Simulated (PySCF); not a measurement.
# C6H11N: a tour of settings, part 2 of 3

PySCF 2.14.0. Atoms count from 0. Earlier steps stand in the parts before.

### 3 Spin-spin couplings: PBE/LANL2DZ

The job: settings as JSON, then the geometry in Å.

```
{"job": {"kind": "j", "xc": "PBE", "basis": "LANL2DZ", "scf": {"conv": 0.01, "max_cycle": 71}}, "charge": 0, "multiplicity": 1}
N      2.255752    -1.160848    -0.159223
C      1.189133    -0.603014     0.204045
C     -0.049041    -1.435328     0.353970
C     -1.190342    -0.847075    -0.478395
C     -1.425986     0.612903    -0.105694
C     -0.155122     1.424298    -0.332803
C      0.996139     0.861292     0.504111
H      3.061366    -0.542559    -0.246041
H      0.170915    -2.457559     0.047100
H     -0.338895    -1.442867     1.408195
H     -0.933706    -0.915309    -1.537953
H     -2.098510    -1.430384    -0.315389
H     -2.239280     1.023713    -0.707662
H     -1.718740     0.679831     0.945318
H     -0.322133     2.471748    -0.071463
H      0.115925     1.381487    -1.390655
H      0.756156     0.970329     1.565673
H      1.917609     1.415663     0.305209
```

Level: PBE/LANL2DZ indirect spin-spin coupling, non-relativistic, gas phase.

Log:

```text
final grid: 137336 points
cycle   1  E = -289.4566490739  dE =  7.192e-01  |g| = 6.101e-01  |ddm| = 4.342e+00
cycle   2  E = -289.2544051081  dE =  2.022e-01  |g| = 1.069e+00  |ddm| = 3.287e+00
cycle   3  E = -289.5516351308  dE = -2.972e-01  |g| = 2.401e-01  |ddm| = 2.224e+00
cycle   4  E = -289.5662032238  dE = -1.457e-02  |g| = 3.493e-02  |ddm| = 3.169e-01
cycle   5  E = -289.5665287077  dE = -3.255e-04  |g| = 6.773e-03  |ddm| = 8.892e-02
converged SCF energy = -289.5665287077

Indirect spin-spin couplings (Hz)
  i      j    bonds     total        FC       PSO       DSO        SD
  0 N    1 C    1     -8.123   -14.729     7.981    -0.094    -1.281
  0 N    2 C    2    -13.063   -13.358     0.309     0.007    -0.021
  0 N    3 C    3     -1.619    -1.661    -0.001     0.021     0.023
  0 N    4 C    4      0.162     0.136    -0.005     0.027     0.003
  0 N    5 C    3     -0.466    -0.533    -0.021     0.023     0.065
  0 N    6 C    2      4.304     3.630     0.680     0.018    -0.023
  0 N    7 H    1    -53.815   -52.962    -0.413    -0.362    -0.078
  0 N    8 H    3     -2.575    -2.740     0.189    -0.052     0.028
  0 N    9 H    3     -2.509    -2.790     0.121     0.139     0.021
  0 N   11 H    4     -0.473    -0.598    -0.027     0.138     0.016
  0 N   12 H    5     -0.216    -0.320    -0.028     0.133    -0.000
  0 N   16 H    3     -1.623    -1.886     0.107     0.149     0.008
  0 N   17 H    3     -0.672    -1.109     0.349     0.004     0.083
  1 C    2 C    1     58.740    60.186    -1.743     0.297         -
  1 C    3 C    2     -2.900    -2.765    -0.201     0.067         -
  1 C    4 C    3      2.768     2.796    -0.071     0.043         -
  1 C    5 C    2     -2.507    -2.386    -0.189     0.068         -
  1 C    6 C    1     40.943    42.282    -1.635     0.296         -
  1 C    7 H    2     -4.842    -1.501    -2.814    -0.527         -
  1 C    8 H    2     -5.515    -5.164    -0.390     0.040         -
  1 C    9 H    2     -5.365    -5.344    -0.145     0.124         -
  1 C   10 H    3      1.497     1.337    -0.031     0.191         -
  1 C   11 H    3      6.620     6.852     0.102    -0.334         -
  1 C   12 H    4     -0.812    -0.604     0.076    -0.285         -
  1 C   13 H    4     -0.354    -0.253    -0.097    -0.004         -
  1 C   14 H    3      6.019     6.245     0.103    -0.328         -
  1 C   15 H    3      1.389     1.215    -0.026     0.200         -
  1 C   16 H    2     -4.956    -4.950    -0.137     0.131         -
  1 C   17 H    2     -4.044    -3.681    -0.402     0.039         -
  2 C    3 C    1     39.931    39.941    -0.252     0.242         -
  2 C    4 C    2     -1.942    -1.841    -0.137     0.037         -
  2 C    5 C    3      1.065     1.072    -0.022     0.015         -
  2 C    6 C    2      6.999     7.132    -0.163     0.030         -
  2 C    7 H    3     16.478    17.059     0.011    -0.591         -
  2 C    8 H    1    148.697   147.181     0.458     1.058         -
  2 C    9 H    1    141.663   139.917     0.630     1.115         -
  2 C   10 H    2     -2.425    -2.453     0.041    -0.013         -
  2 C   11 H    2     -3.125    -3.127     0.054    -0.053         -
  2 C   12 H    3      7.316     7.586     0.124    -0.394         -
  2 C   13 H    3      2.535     2.432    -0.003     0.105         -
  2 C   14 H    4     -0.821    -0.595     0.117    -0.343         -
  2 C   15 H    4     -0.217    -0.169     0.049    -0.097         -
  2 C   16 H    3      0.428     0.375    -0.015     0.068         -
  2 C   17 H    3      2.493     2.767     0.136    -0.409         -
  3 C    4 C    1     42.135    42.341    -0.439     0.233         -
  3 C    5 C    2     -1.823    -1.639    -0.219     0.035         -
  3 C    6 C    3      1.034     1.040    -0.020     0.015         -
  3 C    7 H    4     -0.391    -0.138     0.089    -0.342         -
  3 C    8 H    2     -2.622    -2.621     0.072    -0.073         -
  3 C    9 H    2     -4.767    -4.811     0.076    -0.032         -
  3 C   10 H    1    144.976   143.430     0.482     1.064         -
  3 C   11 H    1    140.776   139.154     0.624     0.998         -
  3 C   12 H    2     -2.464    -2.424     0.043    -0.083         -
  3 C   13 H    2     -3.289    -3.283     0.042    -0.047         -
  3 C   14 H    3      8.032     8.311     0.126    -0.405         -
  3 C   15 H    3      2.498     2.430    -0.037     0.105         -
  3 C   16 H    4     -0.522    -0.467     0.070    -0.124         -
  3 C   17 H    4     -0.415    -0.200     0.122    -0.337         -
  4 C    5 C    1     42.272    42.489    -0.449     0.233         -
  4 C    6 C    2     -1.838    -1.747    -0.128     0.036         -
  4 C    7 H    5     -0.154     0.034     0.095    -0.283         -
  4 C    8 H    3      7.282     7.546     0.134    -0.398         -
  4 C    9 H    3      2.023     1.923     0.016     0.083         -
  4 C   10 H    2     -2.999    -3.007     0.054    -0.046         -
  4 C   11 H    2     -2.965    -2.912     0.035    -0.088         -
  4 C   12 H    1    139.950   138.302     0.648     1.000         -
  4 C   13 H    1    142.190   140.559     0.562     1.069         -
  4 C   14 H    2     -3.168    -3.110     0.032    -0.089         -
  4 C   15 H    2     -3.172    -3.186     0.057    -0.042         -
  4 C   16 H    3      2.021     1.919     0.016     0.086         -
  4 C   17 H    3      6.659     6.925     0.129    -0.395         -
  5 C    6 C    1     39.657    39.666    -0.249     0.240         -
  5 C    7 H    4     -0.809    -0.707     0.049    -0.151         -
  5 C    8 H    4     -0.379    -0.166     0.125    -0.338         -
  5 C    9 H    4     -0.533    -0.478     0.071    -0.125         -
  5 C   10 H    3      2.523     2.458    -0.036     0.101         -
  5 C   11 H    3      8.269     8.545     0.129    -0.406         -
  5 C   12 H    2     -2.236    -2.200     0.046    -0.082         -
  5 C   13 H    2     -3.303    -3.294     0.038    -0.047         -
  5 C   14 H    1    141.091   139.474     0.622     0.995         -
  5 C   15 H    1    144.833   143.289     0.481     1.062         -
  5 C   16 H    2     -4.855    -4.900     0.078    -0.033         -
  5 C   17 H    2     -2.848    -2.859     0.074    -0.064         -
  6 C    7 H    3      9.444     9.594    -0.240     0.089         -
  6 C    8 H    3      2.711     2.982     0.141    -0.412         -
  6 C    9 H    3      0.417     0.356    -0.006     0.067         -
  6 C   10 H    4     -0.207    -0.154     0.048    -0.101         -
  6 C   11 H    4     -0.801    -0.578     0.120    -0.343         -
  6 C   12 H    3      7.787     8.052     0.131    -0.395         -
  6 C   13 H    3      2.726     2.617     0.004     0.105         -
  6 C   14 H    2     -3.085    -3.080     0.056    -0.061         -
  6 C   15 H    2     -2.329    -2.339     0.027    -0.017         -
  6 C   16 H    1    143.555   141.872     0.587     1.096         -
  6 C   17 H    1    142.880   141.211     0.610     1.058         -
  7 H    8 H    4     -1.682     0.009     0.455    -2.146         -
  7 H    9 H    4     -2.733    -1.240     0.468    -1.961         -
  7 H   10 H    5     -0.376     0.309     0.210    -0.895         -
  7 H   12 H    6     -0.931    -0.134     0.406    -1.203         -
  7 H   13 H    6     -0.839    -0.020     0.375    -1.194         -
  7 H   14 H    5     -0.152     0.435     0.312    -0.899         -
  7 H   16 H    4     -2.698    -1.909     0.184    -0.973         -
  7 H   17 H    4      0.300    -0.746    -0.978     2.024         -
  8 H    9 H    2    -14.560   -13.506     0.743    -1.797         -
  8 H   10 H    3      3.448     3.509    -0.058    -0.003         -
  8 H   11 H    3      2.371     2.628     0.044    -0.302         -
  8 H   13 H    4     -1.258    -0.307     0.507    -1.458         -
  8 H   14 H    5     -0.572     0.514     0.629    -1.715         -
  8 H   15 H    5     -0.560     0.090     0.349    -0.999         -
  8 H   16 H    4     -0.990    -0.008     0.511    -1.493         -
  8 H   17 H    4      0.650     1.811     0.602    -1.763         -
  9 H   10 H    3     10.453    12.209     0.818    -2.574         -
  9 H   11 H    3      4.547     4.634    -0.021    -0.066         -
  9 H   12 H    4     -1.111    -0.188     0.508    -1.431         -
  9 H   13 H    4      0.671    -0.235    -0.652     1.558         -
  9 H   14 H    5     -0.559     0.128     0.405    -1.091         -
  9 H   15 H    5     -0.928    -0.001     0.536    -1.463         -
  9 H   16 H    4      0.800     0.012    -0.603     1.391         -
  9 H   17 H    4     -0.995    -0.019     0.501    -1.477         -
 10 H   11 H    2    -14.347   -13.225     0.729    -1.851         -
 10 H   12 H    3      2.723     2.907    -0.016    -0.168         -
 10 H   13 H    3      9.643    11.466     0.790    -2.613         -
 10 H   14 H    4     -1.192    -0.245     0.485    -1.433         -
 10 H   15 H    4      0.709    -0.240    -0.726     1.675         -
 10 H   16 H    5     -0.928     0.001     0.536    -1.464         -
 10 H   17 H    5     -0.577     0.080     0.349    -1.006         -
 11 H   12 H    3      2.704     2.955     0.023    -0.274         -
 11 H   13 H    3      2.769     2.960    -0.007    -0.184         -
 11 H   14 H    4      0.689     1.738     0.645    -1.695         -
 11 H   15 H    4     -1.161    -0.211     0.487    -1.437         -
 11 H   16 H    5     -0.548     0.133     0.403    -1.083         -
 11 H   17 H    5     -0.576     0.508     0.623    -1.708         -
 12 H   13 H    2    -14.418   -13.308     0.751    -1.860         -
 12 H   14 H    3      2.785     3.027     0.018    -0.260         -
 12 H   15 H    3      2.716     2.898    -0.017    -0.165         -
 12 H   16 H    4     -1.102    -0.181     0.507    -1.429         -
 13 H   14 H    3      2.729     2.928    -0.006    -0.193         -
 13 H   15 H    3      9.633    11.456     0.790    -2.613         -
 13 H   16 H    4      0.678    -0.236    -0.658     1.572         -
 13 H   17 H    4     -1.266    -0.325     0.496    -1.438         -
 14 H   15 H    2    -14.207   -13.084     0.726    -1.849         -
 14 H   16 H    3      4.562     4.664    -0.014    -0.089         -
 14 H   17 H    3      2.427     2.656     0.022    -0.251         -
 15 H   16 H    3     10.694    12.454     0.815    -2.575         -
 15 H   17 H    3      3.380     3.459    -0.052    -0.027         -
 16 H   17 H    2    -14.367   -13.356     0.741    -1.753         -
```

Run time: 10 s. Hardware: 1 thread of Arm Neoverse V2, shared host; peak memory 0.46 GiB.

It converged, yet the result is unsound: the SCF threshold of 0.01 Eh is far too loose. Its HOMO lies at -5.08 eV, against -5.19 eV in step 2 (PW91/6-31G*), a different level, so the two don't compare directly.

### 4 TDDFT and polarisability: CAM-B3LYP/def2-SVPD

The job, as its differences from that of step 3:

```diff
@@ -1,2 +1,2 @@
-{"job": {"kind": "j", "xc": "PBE", "basis": "LANL2DZ", "scf": {"conv": 0.01, "max_cycle": 71}}, "charge": 0, "multiplicity": 1}
+{"job": {"kind": "uv", "xc": "CAM-B3LYP", "basis": "def2-SVPD", "nstates": 3, "ntriplets": 2, "tda": false, "grid": 0, "scf": {"max_cycle": 85}}, "charge": 0, "multiplicity": 1}
 N      2.255752    -1.160848    -0.159223
```

With the program's defaults for keys left out, this is: TDDFT CAM-B3LYP/def2-SVPD, vertical, gas phase, core orbitals frozen in the response.

Log:

```text
final grid: 14400 points
cycle   1  E = -289.5404645731  dE =  1.052e+00  |g| = 4.464e-01  |ddm| = 6.865e+00
cycle   2  E = -289.5323254340  dE =  8.139e-03  |g| = 5.377e-01  |ddm| = 3.489e+00
cycle   3  E = -289.5926389851  dE = -6.031e-02  |g| = 7.218e-02  |ddm| = 2.256e+00
cycle   4  E = -289.5936317146  dE = -9.927e-04  |g| = 3.899e-02  |ddm| = 1.855e-01
cycle   5  E = -289.5940013714  dE = -3.697e-04  |g| = 5.015e-03  |ddm| = 9.602e-02
cycle   6  E = -289.5940085096  dE = -7.138e-06  |g| = 1.344e-03  |ddm| = 2.109e-02
cycle   7  E = -289.5940090164  dE = -5.068e-07  |g| = 5.713e-04  |ddm| = 7.161e-03
cycle   8  E = -289.5940091099  dE = -9.355e-08  |g| = 1.479e-04  |ddm| = 2.480e-03
cycle   9  E = -289.5940091162  dE = -6.223e-09  |g| = 2.281e-05  |ddm| = 9.529e-04
cycle  10  E = -289.5940091163  dE = -1.670e-10  |g| = 7.796e-06  |ddm| = 1.495e-04
converged SCF energy = -289.5940091163

Static polarisability (au): isotropic 75.196, principal 63.252 75.475 86.862

Singlet excitations
state   eV       nm        f      main configurations
  1   5.3346    232.4   0.00162   H->L 0.60, H->L+1 0.21, H->L+4 0.10
  2   7.0200    176.6   0.03356   H->L+1 0.47, H->L 0.16, H->L+2 0.14
  3   7.8327    158.3   0.15538   H-1->L 0.45, H->L+3 0.15, H->L+2 0.09

Triplet excitations (Tamm-Dancoff, eV): 4.5887 5.2592
```

Wall time 34 s (1 thread of Arm Neoverse V2, shared host); peak memory 1.1 GiB.

It converged, yet the result is unsound: grid level 0 is too coarse.

### 5 Excited states and response: KT2/def2-SVPD

The job, as its differences from that of step 4:

```diff
@@ -1,2 +1,2 @@
-{"job": {"kind": "uv", "xc": "CAM-B3LYP", "basis": "def2-SVPD", "nstates": 3, "ntriplets": 2, "tda": false, "grid": 0, "scf": {"max_cycle": 85}}, "charge": 0, "multiplicity": 1}
+{"job": {"kind": "uv", "xc": "KT2", "basis": "def2-SVPD", "nstates": 6, "ntriplets": 0, "tda": false}, "charge": 0, "multiplicity": 1}
 N      2.255752    -1.160848    -0.159223
```

Method: TDDFT KT2/def2-SVPD, vertical, gas phase, core orbitals frozen in the response.

Log:

```text
coarse grid: 14400 points
cycle   1  E = -294.7608463987  dE =  6.201e-01  |g| = 5.907e-01  |ddm| = 7.656e+00
cycle   2  E = -294.5967292131  dE =  1.641e-01  |g| = 9.957e-01  |ddm| = 6.181e+00
cycle   3  E = -294.8512131191  dE = -2.545e-01  |g| = 1.856e-01  |ddm| = 5.048e+00
cycle   4  E = -294.8586631644  dE = -7.450e-03  |g| = 7.240e-02  |ddm| = 5.905e-01
cycle   5  E = -294.8599052105  dE = -1.242e-03  |g| = 1.387e-02  |ddm| = 2.222e-01
cycle   6  E = -294.8599489574  dE = -4.375e-05  |g| = 4.279e-03  |ddm| = 5.164e-02
cycle   7  E = -294.8599533486  dE = -4.391e-06  |g| = 7.707e-04  |ddm| = 9.974e-03
final grid: 137336 points
cycle   8  E = -294.8461350294  dE = -1.678e-04  |g| = 1.815e-02  |ddm| = 4.432e-01
cycle   9  E = -294.8459801536  dE =  1.549e-04  |g| = 2.992e-02  |ddm| = 1.043e-01
cycle  10  E = -294.8462142505  dE = -2.341e-04  |g| = 5.667e-03  |ddm| = 5.739e-02
cycle  11  E = -294.8462215674  dE = -7.317e-06  |g| = 1.290e-03  |ddm| = 2.045e-02
cycle  12  E = -294.8462219633  dE = -3.959e-07  |g| = 1.618e-04  |ddm| = 4.441e-03
cycle  13  E = -294.8462219701  dE = -6.810e-09  |g| = 5.616e-05  |ddm| = 6.607e-04
cycle  14  E = -294.8462219709  dE = -7.998e-10  |g| = 1.193e-05  |ddm| = 1.392e-04
converged SCF energy = -294.8462219709

Static polarisability (au): isotropic 79.745, principal 65.910 80.881 92.445

Singlet excitations
state   eV       nm        f      main configurations
  1   4.9963    248.2   0.00084   H->L 0.99
  2   5.9770    207.4   0.01208   H->L+1 0.99
  3   6.3899    194.0   0.01585   H->L+2 0.99
  4   6.5207    190.1   0.00807   H->L+3 0.98
  5   6.6925    185.3   0.02171   H->L+4 0.95
  6   6.7716    183.1   0.01020   H-2->L 0.87
```

Wall time 48 s (1 thread of Arm Neoverse V2, shared host); peak memory 0.98 GiB.

The orbitals next to the gap, with their largest atomic shares:

```
orbital     eV                         atoms
 HOMO−3  -7.97     C4 17 %, C3 15 %, C2 13 %
 HOMO−2  -7.70     C4 16 %, C3 15 %, C5 14 %
 HOMO−1  -7.14      N0 39 %, C1 21 %, C2 7 %
   HOMO  -5.74      N0 57 %, C1 12 %, C6 8 %
   LUMO  -0.97      N0 31 %, C1 30 %, C6 6 %
 LUMO+1   0.20    C6 11 %, H17 10 %, C1 10 %
 LUMO+2   0.64  H16 10 %, H10 10 %, H12 10 %
```

With each of the 6 states as a Gaussian band of 0.4 eV half-width at 1/e, the curve within the window shown has maxima at 188 nm (ε 2,000) L/(mol cm). Beyond the last state computed it falls off for lack of states. The curve at chosen wavelengths:

```json
{"nm": "175", "ε (L/mol/cm)": "678"}
{"nm": "179", "ε (L/mol/cm)": "1253"}
{"nm": "183", "ε (L/mol/cm)": "1770"}
{"nm": "188", "ε (L/mol/cm)": "2023"}
{"nm": "192", "ε (L/mol/cm)": "1884"}
{"nm": "196", "ε (L/mol/cm)": "1583"}
{"nm": "200", "ε (L/mol/cm)": "1262"}
{"nm": "205", "ε (L/mol/cm)": "926"}
{"nm": "209", "ε (L/mol/cm)": "706"}
{"nm": "213", "ε (L/mol/cm)": "515"}
{"nm": "217", "ε (L/mol/cm)": "351"}
{"nm": "222", "ε (L/mol/cm)": "196"}
{"nm": "226", "ε (L/mol/cm)": "115"}
{"nm": "230", "ε (L/mol/cm)": "69"}
{"nm": "234", "ε (L/mol/cm)": "46"}
{"nm": "239", "ε (L/mol/cm)": "37"}
{"nm": "243", "ε (L/mol/cm)": "36"}
{"nm": "247", "ε (L/mol/cm)": "35"}
{"nm": "251", "ε (L/mol/cm)": "34"}
{"nm": "256", "ε (L/mol/cm)": "29"}
{"nm": "260", "ε (L/mol/cm)": "24"}
{"nm": "264", "ε (L/mol/cm)": "19"}
{"nm": "268", "ε (L/mol/cm)": "14"}
{"nm": "273", "ε (L/mol/cm)": "9"}
{"nm": "277", "ε (L/mol/cm)": "6"}
{"nm": "281", "ε (L/mol/cm)": "4"}
```

Ground-state properties from the same run:

```
           property  computed
  dipole moment (D)      2.41
polarisability (Å³)     11.82
 HOMO–LUMO gap (eV)      4.77
      −ε(HOMO) (eV)      5.74
```

(Part 2 of 3 ends here.)
